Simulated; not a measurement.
# SbAs: the cost of one run

Method: DFT PBE+D3(BJ), scalar-relativistic, plane waves, PAW.

2 further runs of the same task are left out: 2 set aside as unsound or not needed.

### Step 1. The structure to begin with

The structure is trigonal, space group R3m (No. 160). Conventional cell: a = 4.065 Å, b = 4.065 Å, c = 11.150 Å, α = 90.00°, β = 90.00°, γ = 120.00°. Sb (site symmetry 3m) is surrounded by 3 As at 2.73 Å. As (site symmetry 3m) has 3 Sb at 2.73 Å as nearest neighbours.

Coordinates:

```xyz
2
Lattice="2.0327 1.1736 3.7166 -2.0327 1.1736 3.7166 0.0000 -2.3472 3.7166" Properties=species:S:1:pos:R:3 pbc="T T T"
Sb    0.0000    0.0000    2.5544
As    0.0000    0.0000    8.5954
```

Source of the structure: the Materials Project (structure only).

### Step 10. The grid

Atoms count from 1 in the order of the input.

The upper layer of a bilayer is slid over the lower one; relaxed at each slide: the heights of all atoms; the origin of the map has Sb3 above As2.

- slide of the upper layer along the first cell vector, from Sb3 above As2: 6 values from 0.000 to 0.833, periodic
- slide of the upper layer along the second cell vector, from Sb3 above As2: 6 values from 0.000 to 0.833, periodic

Relaxed at each point: the heights of all atoms. Points are written as (first, second).

The two vectors of the plane (Å): (3.824, 0.000, 0.000); (-1.912, 3.311, 0.000).

(The set-up runs are not shown.)

### Step 11. Grid point (0/6, 0/6) of the map's two axes

The input, input.yaml:

```yaml
crystal:
  lattice:
    - [3.8235948151, 0.0, 0.0]
    - [-1.9117974075, 3.3113302437, 0.0]
    - [0.0, 0.0, 20.539014221]
  atoms:
    - { symbol: Sb, position: [0.3333333333, 0.6666666667, 0.2190952278] }
    - { symbol: As, position: [0.6666666667, 0.3333333333, 0.2930767293] }
    - { symbol: Sb, position: [0.6666666667, 0.3333333333, 0.4918447887] }
    - { symbol: As, position: [0.3333333333, 0.6666666667, 0.5658262902] }
basis:
  ecutwfc: 420
kpoints:
  mp_grid: { grid: [9, 9, 1] }
hamiltonian:
  xc: pbe
  dispersion: d3bj
scf:
  occupations: { method: gaussian, width: 0.05 }
output:
  forces: true
  eigenvalues: true
relax:
  adjacent_minimum: "off"
  f_tol: 0.003
  max_steps: 20
  constraints: [{ site: 0 }, { sites: [1, 2, 3], fix: xy }]
efield:
  axis: 3
  dipole_correction: true
  ramp_width: 0.04
```

On the command line:

```console
dft run input.yaml --threads 1 --pin off --max-ram 3072MiB --backend cpu --events-out ev --progress --plain --runs-dir out
```

**Question.** How long does this run take on 1 thread of Intel Xeon Platinum 8488C (Sapphire Rapids), shared host, and how much memory does it need?

About 34 s, with a peak of 0.54 GiB.
